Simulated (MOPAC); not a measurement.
**C2H3FGeO (SMILES C#[C][GeH]([OH])[F]) in MOPAC**

Wanted: a structure relaxation of C2H3FGeO.

The results are computed with MOPAC 23.2.5.

4 further runs of the same task are left out: 1 that didn't finish, 3 set aside as unsound or not needed.

### Step 1. The system as given

C2H3FGeO: 8 atoms, total charge 0, spin state singlet. As SMILES, `C#[C][GeH]([OH])[F]`. Geometry: a GFN2-xTB relaxation, a rough one for these elements and not checked as a minimum. This is one conformer, not always the lowest. The run starts from this shape.

Bond lengths: C1–C2 1.202 Å, C2–Ge3 1.907 Å, Ge3–O4 1.716 Å, Ge3–F5 1.753 Å, C1–H6 1.053 Å, Ge3–H7 1.488 Å, O4–H8 0.956 Å. Angles: C1–C2–Ge3 179.2°, C2–Ge3–O4 113.5°, C2–Ge3–F5 104.9°, O4–Ge3–F5 104.8°, C2–C1–H6 179.6°, C2–Ge3–H7 118.0°, O4–Ge3–H7 107.5°, F5–Ge3–H7 107.2°, Ge3–O4–H8 118.6°.

### Step 2. The job

The input, calc.mop:

```
EPS=78.4 CYCLES=30 GNORM=0.05 EF ITRY=66 RM1 AUX(PRECISION=9) THREADS=1
C2H3FGeO

C     -1.115820 +1     1.200500 +1     1.595560 +1
C     -0.380580 +1     0.644570 +1     0.824160 +1
Ge     0.763830 +1    -0.249460 +1    -0.412070 +1
O      0.173750 +1    -1.784390 +1    -0.902820 +1
F      0.715540 +1     0.733330 +1    -1.862270 +1
H     -1.757150 +1     1.693510 +1     2.270320 +1
H      2.195010 +1    -0.419090 +1    -0.042030 +1
H     -0.594590 +1    -1.818970 +1    -1.470850 +1
```

On the command line:

```
$ mopac calc.mop
```

calc.out:

```text
MOPAC v23.2.5
RM1 CALCULATION RESULTS

 *  RM1        - The RM1 Hamiltonian to be used
 *  EPS=78.4   - USE COSMO IMPLICIT SOLVATION MODEL
 *  EF         - USE EF ROUTINE FOR MINIMUM SEARCH
 *  THREADS=1  - MULTI-THREADING NOT USED
 *  CYCLES=    - DO A MAXIMUM OF 30 STEPS
 *  GNORM      - EXIT WHEN GRADIENT NORM DROPS BELOW 0.050
 *  ITRY=      - DO A MAXIMUM OF    66 ITERATIONS FOR SCF
 *  AUX        - OUTPUT AUXILIARY INFORMATION
EPS=78.4 CYCLES=30 GNORM=0.05 EF ITRY=66 RM1 AUX(PRECISION=9) THREADS=1
 C2H3FGeO

   ATOM   CHEMICAL          X               Y               Z
  NUMBER   SYMBOL      (ANGSTROMS)     (ANGSTROMS)     (ANGSTROMS)

     1       C         -1.11582000  *   1.20050000  *   1.59556000  *
     2       C         -0.38058000  *   0.64457000  *   0.82416000  *
     3      Ge          0.76383000  *  -0.24946000  *  -0.41207000  *
     4       O          0.17375000  *  -1.78439000  *  -0.90282000  *
     5       F          0.71554000  *   0.73333000  *  -1.86227000  *
     6       H         -1.75715000  *   1.69351000  *   2.27032000  *
     7       H          2.19501000  *  -0.41909000  *  -0.04203000  *
     8       H         -0.59459000  *  -1.81897000  *  -1.47085000  *

          CARTESIAN COORDINATES

    NO.       ATOM           X           Y           Z

     1         C         -1.1158      1.2005      1.5956
     2         C         -0.3806      0.6446      0.8242
     3        Ge          0.7638     -0.2495     -0.4121
     4         O          0.1738     -1.7844     -0.9028
     5         F          0.7155      0.7333     -1.8623
     6         H         -1.7572      1.6935      2.2703
     7         H          2.1950     -0.4191     -0.0420
     8         H         -0.5946     -1.8190     -1.4708

 DATA ARE NOT AVAILABLE FOR ELEMENT NO. 32

          SOME ELEMENTS HAVE BEEN SPECIFIED FOR WHICH
          NO PARAMETERS ARE AVAILABLE.  CALCULATION STOPPED.

          Parameters for some elements are missing

           Empirical Formula: C2 H3 O Ge F  =     8 atoms

 *                                                                            *
 *     Error and normal termination messages reported in this calculation     *
 *                                                                            *
 * Parameters for some elements are missing                                   *
 * JOB ENDED NORMALLY                                                         *
 *                                                                            *

 TOTAL JOB TIME:             0.01 SECONDS

 == MOPAC DONE ==
```

Wall time 0.02 s (1 thread of Arm Neoverse N1, shared host).

### Step 3. Diagnosis

The input was rejected.

What is wrong: no parameters.
